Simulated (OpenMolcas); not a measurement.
# Fe⁴⁺ among point charges: CASSCF and CASPT2 levels and susceptibility, part 2 of 2

Aim: the splitting of the states of Fe⁴⁺ in the field of 6 point charges, its lowest levels with spin-orbit coupling and its magnetic susceptibility.

OpenMolcas 26.06; ANO-RCC-VDZP, DKH2, active space 4 electrons in 5 orbitals (3d), orbitals: per spin and parity. Surroundings: 6 point charges of -1.5 e arranged as a tetragonal octahedron (D4h), 1.78 Å from the ion, with the axial distance 1.851 Å. Earlier steps stand in the parts before.

## (7) CASPT2: IPEA 0.25, imaginary shift 0.1 (closed shells correlated: 3s 3p)

The input, a.inp:

```
>>> COPY JOB001 $Project.JobIph
&CASPT2
Multistate=5 1 2 3 4 5
NoMult
Frozen=2 3
IPEA=0.25
Imaginary=0.1
MaxIter=60
WThr=0.0 0.3 0.05
PrWF=0.5
NoMix
>>> COPY JOB002 $Project.JobIph
&CASPT2
Multistate=45 1 2 3 4 5 6 7 8 9 10 11 12 13 14 15 16 17 18 19 20 21 22
23 24 25 26 27 28 29 30 31 32 33 34 35 36 37 38 39 40 41 42 43 44 45
NoMult
Frozen=2 3
IPEA=0.25
Imaginary=0.1
MaxIter=60
WThr=0.0 0.3 0.05
PrWF=0.5
NoMix
>>> COPY JOB003 $Project.JobIph
&CASPT2
Multistate=50 1 2 3 4 5 6 7 8 9 10 11 12 13 14 15 16 17 18 19 20 21 22
23 24 25 26 27 28 29 30 31 32 33 34 35 36 37 38 39 40 41 42 43 44 45 46
47 48 49 50
NoMult
Frozen=2 3
IPEA=0.25
Imaginary=0.1
MaxIter=60
WThr=0.0 0.3 0.05
PrWF=0.5
NoMix
```

Log:

```text
Orbital specifications:
      -----------------------

      Symmetry species                           1   2
                                                ag  au
      Frozen orbitals                            2   3
      Inactive orbitals                          1   3
      Active orbitals                            5   0
      Secondary orbitals                         7  13
      Deleted orbitals                           0   0
      Number of basis functions                 15  19
Type of calculation                        SS-CASPT2
      Fock operator                              state-specific
      IPEA shift                                 0.25
      Real shift                                 0.00
      Imaginary shift                            0.10
      The input orbitals will be transformed to quasi-canonical
Reference energy:       -1278.0754763083
      E2 (Non-variational):      -0.2305381638
      Shift correction:          -0.0000487343
      E2 (Variational):          -0.2305868981
      Total energy:           -1278.3060632064
      Residual norm:              0.0000002533
      Reference weight:           0.96902
      Contributions to the CASPT2 correlation energy
      Active & Virtual Only:         -0.0250706242
      One Inactive Excited:          -0.1144681341
      Two Inactive Excited:          -0.0909994055
Reference energy:       -1278.0701757342
      E2 (Non-variational):      -0.2303644442
      Shift correction:          -0.0000485386
      E2 (Variational):          -0.2304129828
      Total energy:           -1278.3005887170
      Residual norm:              0.0000002514
      Reference weight:           0.96907
      Contributions to the CASPT2 correlation energy
      Active & Virtual Only:         -0.0250071985
      One Inactive Excited:          -0.1143526553
      Two Inactive Excited:          -0.0910045904
::    CASPT2 Root  1     Total energy:  -1278.30606321
::    CASPT2 Root  2     Total energy:  -1278.30058872
::    CASPT2 Root  3     Total energy:  -1278.29257352
::    CASPT2 Root  4     Total energy:  -1278.28963626
::    CASPT2 Root  5     Total energy:  -1278.28963626
Orbital specifications:
      -----------------------

      Symmetry species                           1   2
                                                ag  au
      Frozen orbitals                            2   3
      Inactive orbitals                          1   3
      Active orbitals                            5   0
      Secondary orbitals                         7  13
      Deleted orbitals                           0   0
      Number of basis functions                 15  19
Type of calculation                        SS-CASPT2
      Fock operator                              state-specific
      IPEA shift                                 0.25
      Real shift                                 0.00
      Imaginary shift                            0.10
      The input orbitals will be transformed to quasi-canonical
Reference energy:       -1277.9555889229
      E2 (Non-variational):      -0.2316826667
      Shift correction:          -0.0000520353
      E2 (Variational):          -0.2317347020
      Total energy:           -1278.1873236249
      Residual norm:              0.0000000944
      Reference weight:           0.96867
      Contributions to the CASPT2 correlation energy
      Active & Virtual Only:         -0.0245559177
      One Inactive Excited:          -0.1198693038
      Two Inactive Excited:          -0.0872574453
Reference energy:       -1277.9555889229
      E2 (Non-variational):      -0.2316826639
      Shift correction:          -0.0000520353
      E2 (Variational):          -0.2317346992
      Total energy:           -1278.1873236220
      Residual norm:              0.0000000944
      Reference weight:           0.96867
      Contributions to the CASPT2 correlation energy
      Active & Virtual Only:         -0.0245559148
      One Inactive Excited:          -0.1198693039
      Two Inactive Excited:          -0.0872574453
::    CASPT2 Root  1     Total energy:  -1278.18732362
::    CASPT2 Root  2     Total energy:  -1278.18732362
::    CASPT2 Root  3     Total energy:  -1278.18650600
::    CASPT2 Root  4     Total energy:  -1278.18336244
::    CASPT2 Root  5     Total energy:  -1278.18170485
::    CASPT2 Root  6     Total energy:  -1278.17738509
::    CASPT2 Root  7     Total energy:  -1278.17738509
::    CASPT2 Root  8     Total energy:  -1278.18106957
::    CASPT2 Root  9     Total energy:  -1278.17696591
::    CASPT2 Root 10     Total energy:  -1278.17818355
::    CASPT2 Root 11     Total energy:  -1278.17818354
::    CASPT2 Root 12     Total energy:  -1278.17244075
::    CASPT2 Root 13     Total energy:  -1278.17172061
::    CASPT2 Root 14     Total energy:  -1278.17172061
::    CASPT2 Root 15     Total energy:  -1278.17490405
::    CASPT2 Root 16     Total energy:  -1278.16846725
::    CASPT2 Root 17     Total energy:  -1278.16618919
::    CASPT2 Root 18     Total energy:  -1278.16618919
::    CASPT2 Root 19     Total energy:  -1278.16216672
::    CASPT2 Root 20     Total energy:  -1278.15253165
::    CASPT2 Root 21     Total energy:  -1278.15556893
::    CASPT2 Root 22     Total energy:  -1278.15556892
::    CASPT2 Root 23     Total energy:  -1278.15516179
::    CASPT2 Root 24     Total energy:  -1278.15460163
::    CASPT2 Root 25     Total energy:  -1278.15341590
::    CASPT2 Root 26     Total energy:  -1278.15421671
::    CASPT2 Root 27     Total energy:  -1278.15421670
::    CASPT2 Root 28     Total energy:  -1278.14407819
::    CASPT2 Root 29     Total energy:  -1278.14407818
::    CASPT2 Root 30     Total energy:  -1278.14363661
Orbital specifications:
      -----------------------

      Symmetry species                           1   2
                                                ag  au
      Frozen orbitals                            2   3
      Inactive orbitals                          1   3
      Active orbitals                            5   0
      Secondary orbitals                         7  13
      Deleted orbitals                           0   0
      Number of basis functions                 15  19
Type of calculation                        SS-CASPT2
      Fock operator                              state-specific
      IPEA shift                                 0.25
      Real shift                                 0.00
      Imaginary shift                            0.10
      The input orbitals will be transformed to quasi-canonical
Reference energy:       -1277.8960288680
      E2 (Non-variational):      -0.2330295629
      Shift correction:          -0.0000524522
      E2 (Variational):          -0.2330820151
      Total energy:           -1278.1291108831
      Residual norm:              0.0000000681
      Reference weight:           0.96836
      Contributions to the CASPT2 correlation energy
      Active & Virtual Only:         -0.0228512196
      One Inactive Excited:          -0.1272337898
      Two Inactive Excited:          -0.0829445535
Reference energy:       -1277.8957869384
      E2 (Non-variational):      -0.2342197262
      Shift correction:          -0.0000519947
      E2 (Variational):          -0.2342717208
      Total energy:           -1278.1300586592
      Residual norm:              0.0000000693
      Reference weight:           0.96831
      Contributions to the CASPT2 correlation energy
      Active & Virtual Only:         -0.0235726528
      One Inactive Excited:          -0.1254457769
      Two Inactive Excited:          -0.0852012964
::    CASPT2 Root  1     Total energy:  -1278.12911088
::    CASPT2 Root  2     Total energy:  -1278.13005866
::    CASPT2 Root  3     Total energy:  -1278.13005866
::    CASPT2 Root  4     Total energy:  -1278.12813665
::    CASPT2 Root  5     Total energy:  -1278.12881962
::    CASPT2 Root  6     Total energy:  -1278.12223930
::    CASPT2 Root  7     Total energy:  -1278.12839160
::    CASPT2 Root  8     Total energy:  -1278.12839160
::    CASPT2 Root  9     Total energy:  -1278.12487976
::    CASPT2 Root 10     Total energy:  -1278.12486449
::    CASPT2 Root 11     Total energy:  -1278.12353677
::    CASPT2 Root 12     Total energy:  -1278.12148100
::    CASPT2 Root 13     Total energy:  -1278.12148099
::    CASPT2 Root 14     Total energy:  -1278.11331033
::    CASPT2 Root 15     Total energy:  -1278.11149832
::    CASPT2 Root 16     Total energy:  -1278.11149832
::    CASPT2 Root 17     Total energy:  -1278.11676716
::    CASPT2 Root 18     Total energy:  -1278.11516265
::    CASPT2 Root 19     Total energy:  -1278.09911047
::    CASPT2 Root 20     Total energy:  -1278.09974225
::    CASPT2 Root 21     Total energy:  -1278.09974225
::    CASPT2 Root 22     Total energy:  -1278.10397565
::    CASPT2 Root 23     Total energy:  -1278.08870107
::    CASPT2 Root 24     Total energy:  -1278.09360185
::    CASPT2 Root 25     Total energy:  -1278.08265640
::    CASPT2 Root 26     Total energy:  -1278.06800791
::    CASPT2 Root 27     Total energy:  -1278.06800790
::    CASPT2 Root 28     Total energy:  -1278.06702742
::    CASPT2 Root 29     Total energy:  -1278.04668275
::    CASPT2 Root 30     Total energy:  -1278.04444646
```

This run took 4.8 s in all on 1 thread of Arm Neoverse V2, shared host.

SS-CASPT2: lowest energy less the reference's lowest, -0.2306 hartree; reference weights 0.957 to 0.969.

States without spin-orbit coupling:

```csv
state,degeneracy,E (cm-1),free-ion L (%)
5B1,1,0,D (100)
5A1,1,1202,D (100)
5B2,1,2961,D (100)
5E,2,3605,D (100)
3E,2,26060,H (83)
3A2,1,26240,H (86)
3B1,1,26930,H (98)
3A1,1,27294,H (99)
3A2,1,27433,H (65)
3E,2,28066,H (67)
3E,2,28242,H (83)
3B2,1,28334,H (89)
3B1,1,28786,F (99)
3A2,1,29327,P (36)
3E,2,29485,H (38)
3B2,1,30199,F (82)
3E,2,30699,F (80)
3A1,1,31582,G (99)
3E,2,33030,F (58)
3B1,1,33119,G (96)
3A1,1,33242,G (99)
3E,2,33326,G (69)
3A2,1,33502,G (82)
3A2,1,33696,F (66)
```

With spin-orbit coupling:

```csv
E (cm-1),Degeneracy,Label,2S+1,g
0,1,A1,5,
2,1,A2,5,
75,2,E,5,0.00 0.00 3.22
100,1,B1,5,
1180,1,A1,5,
1200,2,E,5,0.00 0.00 3.97
1290,1,B2,5,
1290,1,B1,5,
2980,1,B2,5,
3010,2,E,5,0.00 0.00 4.56
3130,1,A2,5,
3140,1,A1,5,
3500,2,E,5,0.00 0.00 5.86
3670,1,A2,5,
3780,1,A1,5,
3870,2,E,5,0.00 0.00 1.37
3940,1,B1,5,
4020,1,B2,5,
4060,2,E,5,0.00 0.00 9.43
26020,1,B2,3,
26020,1,A1,3,
26050,2,E,3,0.00 0.00 2.98
26080,1,B1,3,
26180,1,A2,3,
```

Powder χT (cm³ K/mol): 1.16 at 2 K, 1.38 at 5 K, 1.50 at 10 K, 1.68 at 20 K, 2.08 at 50 K, 2.33 at 100 K, 2.43 at 150 K, 2.48 at 200 K, 2.51 at 250 K, 2.54 at 300 K.

## (8) The methods side by side

A. CASSCF
B. SS-CASPT2, IPEA 0.25, imaginary shift 0.1 (closed shells correlated: 3s 3p)

```csv
method,ground state,first state of that spin (cm-1),first gap with spin-orbit (cm-1),χT at 300 K
A,5B1,5A1 1163,2.3,2.52
B,5B1,5A1 1202,2.2,2.54
```

## (9) Outcome

What follows sums up all 2 parts.

| quantity | value |
| --- | --- |
| method | SS-CASPT2, IPEA 0.25, imaginary shift 0.1 (closed shells correlated: 3s 3p) |
| spin-free ground state | 5B1, 1-fold in its orbital part |
| first state of the same spin within the active space | 5A1 at 1200 cm⁻¹ |
| lowest level | 1-fold A1 |
| next level | 2.2 cm⁻¹ |
| χT at 300 K | 2.54 cm³ K/mol |
| effective moment at 300 K | 4.51 μB |

Cost by method:

```csv
method,time of its own steps,time with the reference
A. CASSCF,19 s,19 s
"B. SS-CASPT2, IPEA 0.25, imaginary shift 0.1, +3s 3p",4.8 s,24 s
```

Times are of one thread on a shared host.

**Reading.** The spin-free ground state (5B1) comes to 100 % from free-ion D terms and keeps the highest spin of the shell. χT at 300 K is 2.54, against 3.01 cm³ K/mol for the spin alone, so spin-orbit coupling lowers it. An active space of the d shell alone favours high spin; real ions in strong fields can be low spin. The field of point charges can differ much from that of real complexes. With metal d orbitals alone active, the gaps between spin states are rough; where two lie within a few thousand cm-1, their order is open. Point charges carry no covalency, so the field is a model and not that of real ligands.
